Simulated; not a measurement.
# TiTeSe (1T monolayer (Janus) type, one sheet): maximally localised Wannier functions

Where do the localised orbitals of TiTeSe (1T monolayer (Janus) type, one sheet) sit, how far are they spread, and how do the settings change that? Plan: PBE with spin-orbit coupling, anion s p, 6×6×1; PBE with spin-orbit coupling, metal d, 6×6×1; PBE with spin-orbit coupling, anion p, 6×6×1 (level, trial orbitals, Wannier mesh).

Method: plane waves, PAW.

2 further runs of the same task are left out: 2 that didn't finish.

### 1 The structure to begin with

It takes space group P3m1 (No. 156, trigonal). The conventional cell has a = 3.683 Å, b = 3.683 Å, c = 30.763 Å, α = 90.00°, β = 90.00°, γ = 120.00°. Ti (site symmetry 3m) has 3 Se at 2.53 Å and 3 Te at 2.80 Å as nearest neighbours. Se (site symmetry 3m) is surrounded by 3 Ti at 2.53 Å. Te (site symmetry 3m) is surrounded by 3 Ti at 2.80 Å.

As a file:

```
Ti Se Te
1.0
     3.68315    0.00000    0.00000
    -1.84157    3.18970    0.00000
     0.00000    0.00000   30.76255
Ti Se Te
1 1 1
Direct
  0.00000 0.00000 0.29729
  0.33333 0.66667 0.34212
  0.66667 0.33333 0.23827
```

The cell was relaxed beforehand with r2SCAN; those runs aren't shown. No spin polarisation is used; should the compound be magnetic, its bands and low-energy spectrum would differ. The cell holds one sheet and vacuum, and is periodic in the plane alone; ε, where given, is a mean over the whole height of the cell, so ε₂ and ε₁ − 1 scale inversely with that height and aren't the sheet's own values. Spin-orbit coupling, which matters for Te, is in the runs so named alone.

### 2 PBE with spin-orbit coupling, anion s p, 6×6×1

Input file input.yaml:

```yaml
crystal:
  lattice:
    - [3.6831484875, 0.0, 0.0]
    - [-1.8415742437, 3.189700156, 0.0]
    - [0.0, 0.0, 30.7625539864]
  atoms:
    - { symbol: Ti, position: [0.0, 0.0, 0.2972932462] }
    - { symbol: Se, position: [0.3333333333, 0.6666666667, 0.3421225881] }
    - { symbol: Te, position: [0.6666666667, 0.3333333333, 0.2382746205] }
  periodic: [true, true, false]
kpoints:
  mp_grid: { grid: [6, 6, 1] }
  band_path:
    path:
      - [0, 0, 0]
      - [0.5, 0, 0]
      - [0.3333333333333, 0.3333333333333, 0]
      - [0, 0, 0]
    npoints: 10
hamiltonian:
  xc: pbe
scf:
  occupations: { method: fermi_dirac, width: 0.02 }
  n_extra_bands: 6
magnetization:
  noncollinear: true
  spin_orbit: true
output:
  forces: false
  stress: false
  eigenvalues: true
  wannier:
    kmesh: [6, 6, 1]
    projections:
      - { species: Se, l: s, shell: 4 }
      - { species: Se, l: p, shell: 4 }
      - { species: Te, l: s, shell: 5 }
      - { species: Te, l: p, shell: 5 }
    minimise: true
    write_hr: true
    conv_tol: 1.0e-08
    max_iter: 3000
```

Output:

```text
scf.n_extra_bands = 6 over 44 filled bands (N_el = 44.0): the run solves 50 bands
Engine: dft, x86_64-unknown-linux-gnu
Pseudopotentials: kind: paw_fr
Pseudopotential: Ti, paw_fr, valence charge 12, recommended cutoff 420 eV (normal), Ti.paw#standard-fr
Pseudopotential: Se, paw_fr, valence charge 16, recommended cutoff 420 eV (normal), Se.paw#standard-fr
Pseudopotential: Te, paw_fr, valence charge 16, recommended cutoff 420 eV (normal), Te.paw#standard-fr
Functional definition: PBE
  parameter kappa = 0.804
  parameter beta = 0.06672455060314922
  exchange = pbe_x(kappa = kappa, mu = beta*pi^2/3)
  correlation = pbe_c(beta = beta)
non-collinear run that drives no moment, with spin-orbit: no starting moment large enough to seed its density (crystal.atoms[].spin), no starting occupations that ask for one, no magnetisation constraint and no magnetic field, so the semilocal B_xc is pinned to zero
Crystal: 3 atoms, lattice volume = 361.403 Å³
Basis set: ecut = 420 eV, 7063 PW (Γ)
Bands: 50, of which v1, the nominal top of the filled ones, is band 44 counted from 1 (43 counted from 0)
Symmetry: 6 space group operations + 6 with time reversal
Magnetic group: BNS 156.50 (UNI 1280), of the structure as read, at distance tolerance 7.1e-5 Å
k-points: 7 of 36 (time reversal used)
Projection manifold: j_resolved (fully-relativistic pseudo-atomic orbitals)
Non-local potential: Ti, projectors of the file, l = 0: 3, l = 1: 4, l = 2: 6, l = 3: 2
Non-local potential: Se, projectors of the file, l = 0: 2, l = 1: 4, l = 2: 6, l = 3: 2
Non-local potential: Te, projectors of the file, l = 0: 2, l = 1: 4, l = 2: 4, l = 3: 4
PAW form: soft (Blöchl's): semilocal exchange-correlation on the pseudo side does not see the compensation charge
PAW one-centre angular grid: Ti, 590 points (default); XC on 96 Gauss nodes
PAW one-centre angular grid: Se, 590 points (default); XC on 96 Gauss nodes
PAW one-centre angular grid: Te, 590 points (default); XC on 64 Gauss nodes
Initial density: superposition of atomic densities (neutral atoms: chi_scale 0, normalization atom)
Initial wavefunctions: pseudopotential atomic-orbital guess
Functional: x = pbe(κ = 0.804, μ = 0.2195149727645171), c = pbe(β = 0.06672455060314922)
SCF iter   1: F=—  HF=-14954.795485 eV  |F-HF|=—  |Δ(HF+E_count)|=         —  Δρ=1.64e-2  dr2=1.71e0  dr2_m=0.00e0 (ungated)  ethr=3.10e-3  |M|=0.00e0 ∫|m|=0.00e0 μB  |m|>n=0.0e0 m-floor=0.0e0 τ_xc=0.0e0  β_m=1.00  ⟨swp⟩=10.4  Hψ=1915  notcnv=0
preconditioner: auto → LDOS  [insulator: Δε(μ)=0.080 eV  Ē_g=6.182 eV  σ=0.020 eV  W_gap=0.60  n_scr=18 (ndim 8)  ℏωp=7.8 eV  f_vac=0.761  D(μ)=2.27/eV (n_scr^D=10)  ε∞_Penn≈2.6  β→1.0]
spin=Noncollinear: LDOS preconditioning applied to the charge; magnetization (m_x, m_y, m_z) channels mix plain (no charge-response kernel on spin).
SCF iter   2: F=—  HF=-14954.787774 eV  |F-HF|=—  |Δ(HF+E_count)|=   7.71e-3  Δρ=1.16e-2  dr2=2.08e0  dr2_m=0.00e0 (ungated)  ethr=3.10e-3  |M|=0.00e0 ∫|m|=0.00e0 μB  |m|>n=0.0e0 m-floor=0.0e0 τ_xc=0.0e0  β_m=0.78  ⟨swp⟩=4.4  Hψ=996  notcnv=0  defer=1
SCF iter   3: F=—  HF=-14954.414930 eV  |F-HF|=—  |Δ(HF+E_count)|=   3.73e-1  Δρ=2.90e-3  dr2=1.67e-1  dr2_m=0.00e0 (ungated)  ethr=3.10e-3  |M|=0.00e0 ∫|m|=0.00e0 μB  |m|>n=0.0e0 m-floor=0.0e0 τ_xc=0.0e0  β_m=0.74  ⟨swp⟩=4.0  Hψ=725  notcnv=0  defer=1
SCF iter   4: F=—  HF=-14954.406602 eV  |F-HF|=—  |Δ(HF+E_count)|=   8.33e-3  Δρ=2.17e-3  dr2=2.49e-2  dr2_m=0.00e0 (ungated)  ethr=3.79e-4  |M|=0.00e0 ∫|m|=0.00e0 μB  |m|>n=0.0e0 m-floor=0.0e0 τ_xc=0.0e0  β_m=0.66  ⟨swp⟩=2.9  Hψ=572  notcnv=0  defer=4
SCF iter   5: F=—  HF=-14954.403610 eV  |F-HF|=—  |Δ(HF+E_count)|=   2.99e-3  Δρ=4.72e-4  dr2=8.94e-4  dr2_m=0.00e0 (ungated)  ethr=5.66e-5  |M|=0.00e0 ∫|m|=0.00e0 μB  |m|>n=0.0e0 m-floor=0.0e0 τ_xc=0.0e0  β_m=0.66  ⟨swp⟩=3.4  Hψ=661  notcnv=0  defer=4
SCF iter   6: F=—  HF=-14954.403786 eV  |F-HF|=—  |Δ(HF+E_count)|=   1.76e-4  Δρ=1.86e-4  dr2=1.59e-4  dr2_m=0.00e0 (ungated)  ethr=2.03e-6  |M|=0.00e0 ∫|m|=0.00e0 μB  |m|>n=0.0e0 m-floor=0.0e0 τ_xc=0.0e0  β_m=0.65  ⟨swp⟩=3.0  Hψ=659  notcnv=0  defer=4
SCF iter   7: F=—  HF=-14954.403629 eV  |F-HF|=—  |Δ(HF+E_count)|=   1.57e-4  Δρ=4.46e-5  dr2=1.53e-5  dr2_m=0.00e0 (ungated)  ethr=3.61e-7  |M|=0.00e0 ∫|m|=0.00e0 μB  |m|>n=0.0e0 m-floor=0.0e0 τ_xc=0.0e0  β_m=0.62  ⟨swp⟩=3.0  Hψ=642  notcnv=0  defer=4
SCF iter   8: F=—  HF=-14954.403912 eV  |F-HF|=—  |Δ(HF+E_count)|=   2.83e-4  Δρ=1.61e-5  dr2=8.69e-7  dr2_m=0.00e0 (ungated)  ethr=3.48e-8  |M|=0.00e0 ∫|m|=0.00e0 μB  |m|>n=0.0e0 m-floor=0.0e0 τ_xc=0.0e0  β_m=0.81  ⟨swp⟩=3.1  Hψ=571  notcnv=0  defer=4
SCF iter   9: F=—  HF=-14954.403915 eV  |F-HF|=—  |Δ(HF+E_count)|=   3.03e-6  Δρ=4.51e-6  dr2=1.18e-7  dr2_m=0.00e0 (ungated)  ethr=1.98e-9  |M|=0.00e0 ∫|m|=0.00e0 μB  |m|>n=0.0e0 m-floor=0.0e0 τ_xc=0.0e0  β_m=0.74  ⟨swp⟩=3.1  Hψ=754  notcnv=0  defer=4
SCF iter  10: F=-14954.403915 eV  HF=-14954.403915 eV  |F-HF|=3.35e-9  |Δ(HF+E_count)|=   5.45e-9  Δρ=1.27e-6  dr2=6.04e-9  dr2_m=0.00e0 (ungated)  ethr=2.27e-10  |M|=0.00e0 ∫|m|=0.00e0 μB  |m|>n=0.0e0 m-floor=0.0e0 τ_xc=0.0e0  ⟨swp⟩=7.7  Hψ=1250  notcnv=0
SCF 1 converged in 10 iterations: F = -14954.403915 eV  dr2 = 6.04e-9
NSCF: frozen V_eff on 31 k-points
NSCF: frozen V_eff on 9 k-points
WARN: eigensolver did not converge (k=5): 2 band(s) unlocked after 20 sweeps at ethr=1.01e-12 eV (storage-precision floor; scheduled 1.00e-12 eV) (lowest unlocked band 48, counted from 0; max residual 1.28e-5 eV among the unlocked bands, 1.28e-5 eV over every band; other slots of this pass that fall short are told together in one closing line; warning suppressed until the next SCF loop or pass starts)
WARN: eigensolver did not converge in 2 slots of this pass, the one above among them; of largest residual over every band (k=5): 2 band(s) unlocked (lowest unlocked band 48, counted from 0; max residual 1.28e-5 eV among the unlocked bands, 1.28e-5 eV over every band); of lowest unlocked band (k=5): band 48
the Wannier pass solved 9 of the 36 points of its mesh, and has the states at the others by symmetry: states obtained by the crystal's operations at points that were solved too leave a residual of 2.57e-13 eV (read by the count's bands and the next), within 5.56e-6 eV
NSCF: frozen V_eff on 9 k-points
the Wannier pass solved 9 of the 36 points of its mesh, and has the states at the others by symmetry: states obtained by the crystal's operations at points that were solved too leave a residual of 4.54e-13 eV (read by the count's bands and the next), within 5.56e-6 eV
SCF converged after 10 iterations
Magnetization: |M| = 0.0000 μB,  M = (+0.0000, +0.0000, +0.0000) μB
Absolute magnetization: 0.0000 μB (∫|m|)
  site 0: m = (+0.0000, +0.0000, +0.0000) μB, |m| = 0.0000 μB  (R = 1.05 Å)
  site 1: m = (+0.0000, +0.0000, +0.0000) μB, |m| = 0.0000 μB  (R = 1.05 Å)
  site 2: m = (+0.0000, +0.0000, +0.0000) μB, |m| = 0.0000 μB  (R = 1.15 Å)
Free energy (F): -14954.403915 eV
Harris-Foulkes:  -14954.403915 eV  (|F-HF|=3.35e-9)
Internal energy: -14954.401217 eV  (E = F + TS)
E sigma→0 (E₀):  -14954.402566 eV
Entropy (-TS):   -0.002698 eV (-0.899 meV/atom)
Fermi energy:    -4.931015 eV
--- Per-component energies (eV) ---
  E_band       = -1453.085839
  E_kinetic    = 571.179535
  E_local      = -94307.818382  (includes V_loc(G=0)·N_el)
  E_nonlocal   = -897.976649
  E_hartree    = 46918.746693
  E_xc         = -326.534058
  E_vxc        = -324.882487  (∫ρ·V_xc dr)
  E_paw        = -7624.081028  (= ΣΔE_a)
  E_vpaw       = -331.085916  (= ΣTr[D̂ρ^β])
  E_aug_tail   = -0.000640  (compensation charges beyond the density's cutoff)
  E_ewald      = 40712.083313
  E_smearing   = -0.002698  (= −TS)
  E_closure    = 0.000000  (closes the sum)
  Σ components = -14954.403915   (vs F -14954.403915, Δ=0.00e0)
--- Band table (eV; the first three rows and the last of 7) ---
  k-point 0: bands = ["-62.5989", "-62.5989", "-52.9128", "-52.9128", "-52.9081", "-52.9081", "-52.0211", "-52.0211", "-52.0177", "-52.0177", "-52.0128", "-52.0128", "-42.2059", "-42.2059", "-42.1499", "-42.1499", "-40.7555", "-40.7555", "-40.7075", "-40.7075", "-40.6816", "-40.6816", "-39.2731", "-39.2731", "-38.6235", "-38.6235", "-38.6099", "-38.6099", "-18.3550", "-18.3550", "-16.5477", "-16.5477", "-9.3985", "-9.3985", "-7.4230", "-7.4230", "-7.2562", "-7.2562", "-6.5727", "-6.5727", "-4.6463", "-4.6463", "-4.6402", "-4.6402", "-4.3634", "-4.3634", "-4.0871", "-4.0871", "-3.8483", "-3.8483"]
  k-point 1: bands = ["-62.5979", "-62.5979", "-52.9127", "-52.9127", "-52.9081", "-52.9081", "-52.0209", "-52.0209", "-52.0176", "-52.0176", "-52.0128", "-52.0128", "-42.2049", "-42.2049", "-42.1502", "-42.1495", "-40.7541", "-40.7534", "-40.7083", "-40.7082", "-40.6819", "-40.6803", "-39.2783", "-39.2767", "-38.6334", "-38.6334", "-38.6093", "-38.6093", "-18.1575", "-18.1544", "-16.3194", "-16.3175", "-9.0995", "-9.0773", "-8.1299", "-8.0895", "-7.3049", "-7.3019", "-6.5399", "-6.3018", "-6.1168", "-5.8615", "-5.2700", "-5.2510", "-4.5294", "-4.5044", "-3.7403", "-3.7272", "-3.5686", "-3.5615"]
  k-point 2: bands = ["-62.5959", "-62.5959", "-52.9124", "-52.9124", "-52.9080", "-52.9080", "-52.0206", "-52.0205", "-52.0176", "-52.0176", "-52.0126", "-52.0126", "-42.2029", "-42.2029", "-42.1500", "-42.1494", "-40.7509", "-40.7500", "-40.7099", "-40.7097", "-40.6808", "-40.6793", "-39.2875", "-39.2859", "-38.6538", "-38.6538", "-38.6069", "-38.6069", "-17.7349", "-17.7318", "-15.7236", "-15.7199", "-9.1990", "-9.1893", "-8.6487", "-8.6278", "-8.0635", "-7.9213", "-7.3404", "-7.3381", "-6.5348", "-6.3620", "-5.7252", "-5.6918", "-4.8563", "-4.8327", "-3.7450", "-3.7264", "-3.5989", "-3.5984"]
  k-point 6: bands = ["-62.5944", "-62.5944", "-52.9123", "-52.9121", "-52.9081", "-52.9078", "-52.0203", "-52.0202", "-52.0178", "-52.0173", "-52.0126", "-52.0124", "-42.2021", "-42.2006", "-42.1498", "-42.1494", "-40.7490", "-40.7461", "-40.7134", "-40.7090", "-40.6795", "-40.6795", "-39.2935", "-39.2931", "-38.6672", "-38.6646", "-38.6088", "-38.6083", "-17.4123", "-17.4070", "-15.0804", "-15.0771", "-9.0745", "-9.0669", "-8.9768", "-8.9610", "-8.9162", "-8.6540", "-7.8354", "-7.6796", "-7.2542", "-7.1478", "-6.9716", "-6.9617", "-4.0805", "-4.0669", "-3.8831", "-3.8315", "-3.7736", "-3.7076"]
Wannier search: line search 1 of at most 3000: gauge-dependent spread (as the search counts it) 9.8976055 Å², largest recent change 1.6e0 Å² and fall left 1.5e-1 Å² against conv_tol 1.0e-8 Å², 0 stops escaped
```

Wall time 45 s (1 × NVIDIA H100 80GB HBM3 with 2 threads of AMD EPYC 7R13 (Zen 3), shared host); peak host memory 1.8 GiB.

The eigensolver's warning concerns residuals under 0.0001 eV, too small to move the results.

wannier.win, as written (k points left out):

```
! dft wannier90 interface
! projections by site (counted from 0) and shell: 1 4S, 1 4P, 2 5S, 2 5P
! states of the run's bands (counted from 1): 29-32, combinations of 33-50
! their least projectability: 0.5216
num_bands = 16
num_wann  = 16
num_iter  = 2000
conv_tol = 1e-8
conv_window = 5
guiding_centres = true
spinors = true
write_hr = true

begin unit_cell_cart
Ang
  3.6831484874507914  -2.8867537552793452e-11  0.0
  -1.8415742437003957  3.1897001560570497  0.0
  0.0  0.0  30.7625539864
end unit_cell_cart

begin atoms_frac
Ti  0.0  0.0  0.2972932462
Se  0.3333333333333333  0.6666666666666666  0.3421225881
Te  0.6666666666666666  0.3333333333333333  0.2382746205
end atoms_frac

mp_grid = 6 6 1
```

wannier.win names the bands that the functions span: 29-32, combinations of 33-50 (counted from 1; 44 are filled by count, though the bands overlap). Combinations are drawn from entangled bands, so such a model needn't follow any one band.

The head of wannier.spreads.toml:

```toml
omega_i_ang2 = 28.86911629808037
omega_d_ang2 = 0.09916763135133591
omega_od_ang2 = 4.516543147532333
omega_total_ang2 = 33.48482707696404
least_projectability = 0.5215562340278032
b_vectors_match_mmn = true
n_iter = 45
converged = true
rejected_fitted_steps = 0
```

The functions (centres in Å, on-site energies from the highest level of the last filled band):

```csv
n,x,y,z,spread (Å²),on-site (eV),nearest atoms,distance (Å)
1,0.000,2.126,10.883,1.797,-6.177,Se2,0.36
2,0.000,2.126,10.883,1.797,-6.177,Se2,0.36
3,-0.507,2.419,10.102,1.874,-5.563,Se2,0.72
4,-0.507,2.419,10.102,1.874,-5.563,Se2,0.72
5,0.507,2.419,10.102,1.874,-5.563,Se2,0.72
6,0.507,2.419,10.102,1.874,-5.563,Se2,0.72
7,0.000,1.541,10.102,1.874,-5.563,Se2,0.72
8,0.000,1.541,10.102,1.874,-5.563,Se2,0.72
9,1.842,1.063,6.855,2.013,-5.445,Te3,0.47
10,1.842,1.063,6.855,2.013,-5.445,Te3,0.47
11,2.455,0.709,7.890,2.437,-4.473,Te3,0.90
12,2.455,0.709,7.890,2.437,-4.473,Te3,0.90
13,1.228,0.709,7.890,2.437,-4.473,Te3,0.90
14,1.228,0.709,7.890,2.437,-4.473,Te3,0.90
15,1.842,1.772,7.890,2.437,-4.473,Te3,0.90
16,1.842,1.772,7.890,2.437,-4.473,Te3,0.90
```

The largest hoppings ⟨m, 0|H|n, R⟩, one of each Hermitian pair (moduli):

```csv
m,n,R,distance (Å),|t| (eV)
2,6,0 0 0,0.98,2.554
1,5,0 0 0,0.98,2.554
1,3,0 0 0,0.98,2.532
2,4,0 0 0,0.98,2.532
9,16,0 0 0,1.25,1.906
10,15,0 0 0,1.25,1.906
2,7,0 0 0,0.98,1.892
1,8,0 0 0,0.98,1.892
3,7,0 0 0,1.01,1.890
4,8,0 0 0,1.01,1.890
6,7,0 0 0,1.01,1.890
5,8,0 0 0,1.01,1.890
3,5,0 0 0,1.01,1.890
4,6,0 0 0,1.01,1.890
```

Interpolated bands at the corners of the path, eV from the highest level of the last filled band (the lowest 8 left out):

```
point     e9    e10    e11    e12    e13    e14    e15    e16
    Γ  -2.62  -2.62  -1.93  -1.93   0.28   0.28   0.79   0.79
    M  -2.96  -2.96  -2.74  -2.74  -2.25  -2.25  -1.16  -1.16
    K  -4.27  -4.01  -3.20  -3.04  -2.61  -2.51  -2.33  -2.32
    Γ  -2.62  -2.62  -1.93  -1.93   0.28   0.28   0.79   0.79
```

Along the path each interpolated band stays within 0.00, 0.00, 0.01, 0.00, 0.03, 0.04, 0.07, 0.03, 0.05, 0.05, 0.04, 0.06 and so on, 0.09 at most for the rest, eV of the nearest computed level, from the lowest band up.

[end of part 1 of 2]
